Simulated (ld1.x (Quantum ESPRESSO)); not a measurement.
# Pseudopotential generation for Er: RRKJ, LDA (PZ)

Task: generate the file, and judge it by its errors in other configurations, its logarithmic derivatives, its ghosts and its cutoff.

Method: ld1.x (Quantum ESPRESSO) 7.5, LDA (PZ), scalar-relativistic.

1 further run of the same task is left out (it didn't finish).

## Step 1: Settings

The settings as typed:

```json
{
 "element": "erbium (Er, Z = 68)",
 "type": "norm-conserving RRKJ (Kleinman–Bylander form)",
 "frozen core": "[Kr] 4d10 4f11",
 "valence charge": "11",
 "reference configuration": "5s2 5p6 5d1 6s0 6p0 (charge +2)",
 "partial waves": "5s (bound): rc 1.80 bohr; 5d (bound): rc 2.20 bohr; 5p (bound): rc 2.42 bohr",
 "local potential": "the p channel",
 "core correction": "not asked for"
}
```

The outer shells as boxes (Hund's rule for the drawing; the calculation is spin-unpolarised):

```
[Kr] core
4d [↑↓][↑↓][↑↓][↑↓][↑↓]
4f [↑↓][↑↓][↑↓][↑↓][↑ ][↑ ][↑ ]
5s [↑↓]
5p [↑↓][↑↓][↑↓]
5d [↑ ][  ][  ][  ][  ]
6s [  ]
6p [  ][  ][  ]
```

An earlier all-electron run gives the scale for the radii.

All-electron outer shells of the reference configuration (LDA (PZ), scalar-relativistic, ld1.x):

```tsv
shell	level (eV)	outermost node (bohr)	outermost maximum (bohr)
5s	-70.62	0.60	1.10
5p	-44.28	0.65	1.26
4f	-24.13	–	0.51
6s	-16.04	1.47	2.87
5d	-15.40	0.72	1.81
6p	-11.12	1.75	3.55
5f	-4.20	1.21	5.71
```

## Step 2: Generation

Er.in

```
 &input
   title='Er', zed=68., rel=1, dft='PZ', iswitch=3,
   config='[Xe] 4f11 5d1 6s0 6p0',
   nld=3, rlderiv=2.65, eminld=-7.0, emaxld=5.0, deld=0.02
 /
 &inputp
   pseudotype=2, tm=.false., lloc=1,
   nlcc=.false.,
   file_pseudopw='Er.UPF', file_wfcaegen='ae.wfc', file_wfcncgen='nc.wfc', file_beta='beta', file_chi='chi'
 /
3
5S  1  0   2.00   0.00  1.80  1.80  0.0
5D  3  2   1.00   0.00  2.20  2.20  0.0
5P  2  1   6.00   0.00  2.42  2.42  0.0
 &test
   configts(1)='5s2 5p6 5d1 6s0 6p0'
 /
```

Launch:

```
$ ld1.x < Er.in > Er.out
```

The output, Er.out (without the banner and most projector matrices):

```text
     Program LD1 v.7.5
     --------------------------- All-electron run ----------------------------

     Er
     scalar relativistic calculation

     atomic number is 68.00
     dft =PZ   lsd =0 sic =0 latt =0  beta=0.20 tr2=1.0E-14
     Exchange-correlation= PZ
                           (   1   1   0   0   0   0   0)
     mesh =1267 r(mesh) = 100.03222 a.u. xmin = -7.00 dx = 0.01250
     1 Ry =  13.60569312 eV, c = 137.03599908

     n l     nl                  e(Ry)          e(Ha)          e(eV)
     1 0     1S 1( 2.00)     -4214.9055     -2107.4528    -57346.7108
     2 0     2S 1( 2.00)      -709.4969      -354.7485     -9653.1975
     2 1     2P 1( 6.00)      -627.9400      -313.9700     -8543.5590
     3 0     3S 1( 2.00)      -160.2159       -80.1079     -2179.8482
     3 1     3P 1( 6.00)      -135.4107       -67.7053     -1842.3564
     4 0     4S 1( 2.00)       -32.8559       -16.4279      -447.0271
     4 1     4P 1( 6.00)       -24.6846       -12.3423      -335.8505
     3 2     3D 1(10.00)      -104.3028       -52.1514     -1419.1122
     5 0     5S 1( 2.00)        -5.1904        -2.5952       -70.6191
     5 1     5P 1( 6.00)        -3.2543        -1.6272       -44.2773
     4 2     4D 1(10.00)       -13.7374        -6.8687      -186.9074
     4 3     4F 1(11.00)        -1.7733        -0.8867       -24.1275
     5 2     5D 1( 1.00)        -1.1322        -0.5661       -15.4044
     6 0     6S 1( 0.00)        -1.1787        -0.5893       -16.0368
     6 1     6P 1( 0.00)        -0.8171        -0.4086       -11.1178

     final scf error:  2.5E-15 reached in  30 iterations

     Etot =  -26154.378083 Ry,  -13077.189041 Ha, -355848.442015 eV

     Ekin =   28352.969898 Ry,   14176.484949 Ha,  385761.807562 eV
     Encl =  -64106.108597 Ry,  -32053.054298 Ha, -872208.040880 eV
     Eh   =   10136.049400 Ry,    5068.024700 Ha,  137907.977612 eV
     Exc  =    -537.288784 Ry,    -268.644392 Ha,   -7310.186309 eV

     normalization and overlap integrals

     s(1S/1S) =  1.000000  <r> =   0.0204  <r2> =    0.0006  r(max) =   0.0128
     s(2S/2S) =  1.000000  <r> =   0.0865  <r2> =    0.0088  r(max) =   0.0728
     s(2P/2P) =  1.000000  <r> =   0.0767  <r2> =    0.0072  r(max) =   0.0596
     s(3S/3S) =  1.000000  <r> =   0.2256  <r2> =    0.0581  r(max) =   0.2081
     s(3P/3P) =  1.000000  <r> =   0.2247  <r2> =    0.0585  r(max) =   0.2030
     s(4S/4S) =  1.000000  <r> =   0.5080  <r2> =    0.2914  r(max) =   0.4750
     s(4P/4P) =  1.000000  <r> =   0.5386  <r2> =    0.3302  r(max) =   0.4931
     s(3D/3D) =  1.000000  <r> =   0.2039  <r2> =    0.0488  r(max) =   0.1662
     s(5S/5S) =  1.000000  <r> =   1.2338  <r2> =    1.7139  r(max) =   1.0975
     s(5P/5P) =  1.000000  <r> =   1.4533  <r2> =    2.3999  r(max) =   1.2592
     s(4D/4D) =  1.000000  <r> =   0.5822  <r2> =    0.3935  r(max) =   0.5120
     s(4F/4F) =  1.000000  <r> =   0.7728  <r2> =    0.7863  r(max) =   0.5056
     s(5D/5D) =  1.000000  <r> =   2.2865  <r2> =    6.1316  r(max) =   1.8094
     s(6S/6S) =  1.000000  <r> =   3.1915  <r2> =   11.3911  r(max) =   2.8734
     s(6P/6P) =  1.000000  <r> =   3.9510  <r2> =   17.4939  r(max) =   3.5537

     ------------------------ End of All-electron run ------------------------

     --------------------- Generating NC pseudopotential ---------------------

      Generating local pot.: lloc=1, matching radius rcloc =   2.4200

      Wfc   5S  rcut= 1.787  Estimated cut-off energy=       41.71 Ry
      This function has    0 nodes for 0 < r <    1.787

      Wfc   5D  rcut= 2.183  Estimated cut-off energy=       48.66 Ry
      This function has    0 nodes for 0 < r <    2.183

     ------------------- End of pseudopotential generation -------------------

     [... the all-electron block is printed once more ...]


     Computing logarithmic derivative in   2.64921

       Warning: n=1, l=0 expected 0 nodes, found 1
       Setting wfc to zero for this iteration
       (This warning will only be printed once per wavefunction)

       Warning: n=2, l=0 expected 1 nodes, found 2
       Setting wfc to zero for this iteration
       (This warning will only be printed once per wavefunction)

     Computing logarithmic derivative in   2.64921
     Computing the partial wave expansion
     R is outside the sphere for l=    0 j= 0.00
       no projector for channel:   1
     R is outside the sphere for l=    2 j= 0.00

     ---------------------- Testing the pseudopotential ----------------------

     Er
     scalar relativistic calculation

     atomic number is 68.00   valence charge is 11.00
     dft =PZ   lsd =0 sic =0 latt =0  beta=0.20 tr2=1.0E-14
     mesh =1267 r(mesh) = 100.03222 xmin = -7.00 dx = 0.01250

     n l     nl             e AE (Ry)        e PS (Ry)    De AE-PS (Ry)
     1 0     5S   1( 2.00)       -5.19040       -5.19040       -0.00000
     2 1     5P   1( 6.00)       -3.25432       -3.25432        0.00000
     3 2     5D   1( 1.00)       -1.13220       -1.13220        0.00000
     2 0     6S   1( 0.00)       -1.17868       -1.17868        0.00000
     3 1     6P   1( 0.00)       -0.81714       -0.83955        0.02241  !

     eps = 1.7E-15  iter = 14

     Etot =  -26154.378083 Ry,  -13077.189041 Ha, -355848.442015 eV
     Etotps =   -77.811266 Ry,     -38.905633 Ha,   -1058.676203 eV

     Ekin =      22.017563 Ry,      11.008781 Ha,     299.564202 eV
     Encl =    -140.374759 Ry,     -70.187379 Ha,   -1909.895892 eV
     Ehrt =      49.537204 Ry,      24.768602 Ha,     673.987997 eV
     Ecxc =      -8.935150 Ry,      -4.467575 Ha,    -121.568906 eV
     Epseu=      -0.056124 Ry,      -0.028062 Ha,      -0.763605 eV

     ---------------------- End of pseudopotential test ----------------------
```

It took 3.7 s on 1 thread, shared host. This counts the later configuration tests of the new file too.

All-electron and pseudo partial waves u(r) = r·R(r), from the program's wave files:

```csv
r (bohr),5s AE,5s PS,5p AE,5p PS
0.121,0.2075,0.0656,0.2196,0.0218
0.242,0.0816,0.1477,0.0752,0.0849
0.363,-0.5261,0.2573,-0.4227,0.1831
0.484,-0.4452,0.3960,-0.4357,0.3067
0.605,0.0153,0.5549,-0.1276,0.4432
0.726,0.4887,0.7163,0.2481,0.5794
0.847,0.8256,0.8586,0.5633,0.7024
0.968,1.0077,0.9615,0.7807,0.8016
1.089,1.0652,1.0113,0.9045,0.8699
1.210,1.0383,1.0047,0.9538,0.9042
1.331,0.9611,0.9484,0.9495,0.9055
1.452,0.8589,0.8573,0.9094,0.8784
1.573,0.7483,0.7491,0.8477,0.8292
1.694,0.6397,0.6399,0.7745,0.7651
1.815,0.5391,0.5391,0.6969,0.6929
1.936,0.4491,0.4491,0.6196,0.6182
2.057,0.3707,0.3707,0.5455,0.5452
2.178,0.3036,0.3036,0.4765,0.4765
2.299,0.2472,0.2472,0.4135,0.4135
2.420,0.2001,0.2001,0.3569,0.3569
2.541,0.1613,0.1613,0.3065,0.3065
2.662,0.1295,0.1295,0.2621,0.2621
2.783,0.1036,0.1036,0.2234,0.2234
2.904,0.0826,0.0826,0.1897,0.1897
3.025,0.0657,0.0657,0.1607,0.1607
3.146,0.0521,0.0521,0.1358,0.1358
```

## Step 3: Transferability test

Er.test.in

```
 &input
   title='Er', zed=68., rel=1, dft='PZ', iswitch=2,
   config='[Xe] 4f11 5d1 6s0 6p0'
 /
 &test
   file_pseudo='Er.UPF', nconf=10,
   configts(1)='5s2 5p6 5d1 6s0 6p0',
   configts(2)='5s2 5p6 5d1 6s2 6p0',
   configts(3)='5s2 5p6 5d1 6s1 6p0',
   configts(4)='5s2 5p6 5d0 6s0 6p0',
   configts(5)='5s2 5p6 5d1.5 6s1.5 6p0',
   configts(6)='5s2 5p6 5d0 6s2 6p1',
   configts(7)='5s2 5p6 5d1 6s0 6p1',
   configts(8)='5s2 5p6 5d2 6s1 6p0',
   configts(9)='5s2 5p6 5d1 6s0 6p0', lsdts(9)=1,
   configts(10)='5s2 5p6 5d1 6s2 6p0', lsdts(10)=1
 /
```

Launch:

```
$ ld1.x < Er.test.in > Er.test.out
```

The log of this run is not shown; its spin-polarised tests are left out, since the frozen open f shell can't follow them.

5 tests gave no usable energy difference (5s2 5p6 5d1 6s2 6p0; 5s2 5p6 5d1 6s1 6p0; 5s2 5p6 5d1.5 6s1.5 6p0; 5s2 5p6 5d0 6s2 6p1; others).

Excitation and ionisation energies from 5s2 5p6 5d1 6s0 6p0, with the error of the potential.

```tsv
valence configuration	charge	ΔE all-electron (eV)	error AE − PS (meV)
5s2 5p6 5d0 6s0 6p0	+3	20.193	-14
5s2 5p6 5d1 6s0 6p1	+1	-8.982	+210
```

## Step 4: Logarithmic derivatives

Taken from the files of the generation run. The phase is arctan(r·u′/u) with u = r·R, unwrapped, with energies in Ry. A pole is an energy at which the radial function vanishes at the test radius. The pseudo phase is shifted by a multiple of π to meet the all-electron one at the reference energy. Levels narrower than the energy grid can be missing from the poles. The last column is the largest difference on the grid between −1 and +1 Ry.

| channel | radius (bohr) | reference (Ry) | poles AE | poles PS | window around the reference with phases within 0.05 rad (Ry) | largest difference near zero (rad) |
| --- | --- | --- | --- | --- | --- | --- |
| s | 2.65 | -5.19 | -5.12, 2.16 | -5.12, 2.41 | below 4.5 | 0.013 |
| p | 2.65 | -3.25 | -3.04, 3.80 | -3.04, 2.86 | below -1.0 | 0.559 |
| d | 2.65 | -1.13 | -0.22 | -0.22 | below 2.2 | 0.002 |

Phases (rad) along the scan:

```csv
E (Ry),p AE,p PS,d AE,d PS
-7.00,1.401,1.401,1.413,1.413
-6.48,1.390,1.390,1.405,1.405
-5.96,1.377,1.377,1.396,1.396
-5.44,1.360,1.359,1.385,1.385
-4.92,1.335,1.334,1.371,1.371
-4.40,1.292,1.290,1.354,1.354
-3.88,1.179,1.176,1.331,1.331
-3.36,-0.767,-0.771,1.300,1.300
-2.84,-1.662,-1.664,1.250,1.250
-2.32,-1.766,-1.772,1.157,1.157
-1.80,-1.838,-1.850,0.906,0.905
-1.28,-1.924,-1.952,-0.344,-0.344
-0.76,-2.065,-2.140,-1.346,-1.346
-0.24,-2.374,-2.643,-1.565,-1.565
0.28,-3.180,-3.739,-1.671,-1.672
0.80,-4.035,-4.303,-1.756,-1.759
1.32,-4.369,-4.505,-1.859,-1.865
1.84,-4.514,-4.605,-2.035,-2.052
2.36,-4.595,-4.668,-2.485,-2.554
2.88,-4.648,-4.714,-3.594,-3.706
3.40,-4.687,-4.754,-4.229,-4.273
3.92,-4.719,-4.793,-4.445,-4.468
4.44,-4.748,-4.837,-4.547,-4.563
4.96,-4.776,-4.896,-4.608,-4.621
```

## Step 5: Cutoff and ghost test in a Bessel basis

This step uses the generator's waves and projectors in a separate script. Basis: spherical Bessel functions vanishing at 20 bohr, q² up to the cutoff; potential fixed at the reference.

All-electron valence levels (Ry): 5s -5.1904, 6s -1.1787, 5d -1.1322, 5p -3.2543, 6p -0.8171. The lowest levels of each channel (Ry) by cutoff; the last column sums, over occupied levels, occupation times the distance from the level at 400 Ry. A positive value at high cutoff is not a bound level.

```csv
cutoff (Ry),s #1,s #2,s #3,d #1,p #1,p #2,f #1,Σ f·Δε (mRy)
8,-10.8950,-3.6139,-0.8492,-1.0230,-3.0638,-0.7791,-0.3142,4405.7
10,-16.1145,-4.2623,-0.9391,-1.0714,-3.1710,-0.8061,-0.3153,2417.1
15,-31.5790,-4.8760,-1.0657,-1.1207,-3.2502,-0.8356,-0.3167,665.3
18,-43.7720,-5.0634,-1.1253,-1.1304,-3.2535,-0.8384,-0.3169,260.6
21,-50.2683,-5.1275,-1.1510,-1.1318,-3.2540,-0.8393,-0.3170,128.0
30,-58.2410,-5.1847,-1.1784,-1.1321,-3.2542,-0.8395,-0.3170,12.4
35,-59.1174,-5.1896,-1.1812,-1.1322,-3.2543,-0.8395,-0.3170,1.9
40,-59.1799,-5.1900,-1.1814,-1.1322,-3.2543,-0.8395,-0.3170,1.0
45,-59.1966,-5.1900,-1.1815,-1.1322,-3.2543,-0.8396,-0.3170,0.9
50,-59.2707,-5.1902,-1.1816,-1.1322,-3.2543,-0.8396,-0.3170,0.5
55,-59.3101,-5.1903,-1.1816,-1.1322,-3.2543,-0.8396,-0.3170,0.2
400,-59.3604,-5.1904,-1.1817,-1.1322,-3.2543,-0.8396,-0.3170,0.0
```

The sum stays within 10 mRy from 35 Ry and within 1 mRy from 45 Ry. The sum leaves out empty levels, which can need more. Ghost test: ghost state, bound below the all-electron valence or empty levels of the same l: s at -807.6 eV.

## Step 6: Outcome

| quantity | value |
| --- | --- |
| cutoffs for 10 and 1 mRy, occupied levels | 35 Ry and 45 Ry |
| bound ghosts | s at -807.64 eV |
| largest test error (AE − PS) | +210 meV, for 5s2 5p6 5d1 6s0 6p1 (5 tests unsolved) |
| largest phase difference near zero energy, channels read | 0.559 rad |

A bound ghost (s) makes it unfit for use: electrons can fall into a state that the atom doesn't have. By total energies transferability is poor: the largest error is 210 meV on 9.0 eV, for 5s2 5p6 5d1 6s0 6p1. Of the tests 5 gave no usable energy difference, which is a warning in itself. It counts as soft on the atom at that tolerance, with 35 Ry needed at the looser tolerance. The slowest occupied level is 5s: taken alone it needs 35 Ry to come within 1 mRy, against 21 Ry for 5d. Of the channels read, p scatters worst near zero energy, by up to 0.56 rad. All of this concerns the isolated atom, not yet a solid.
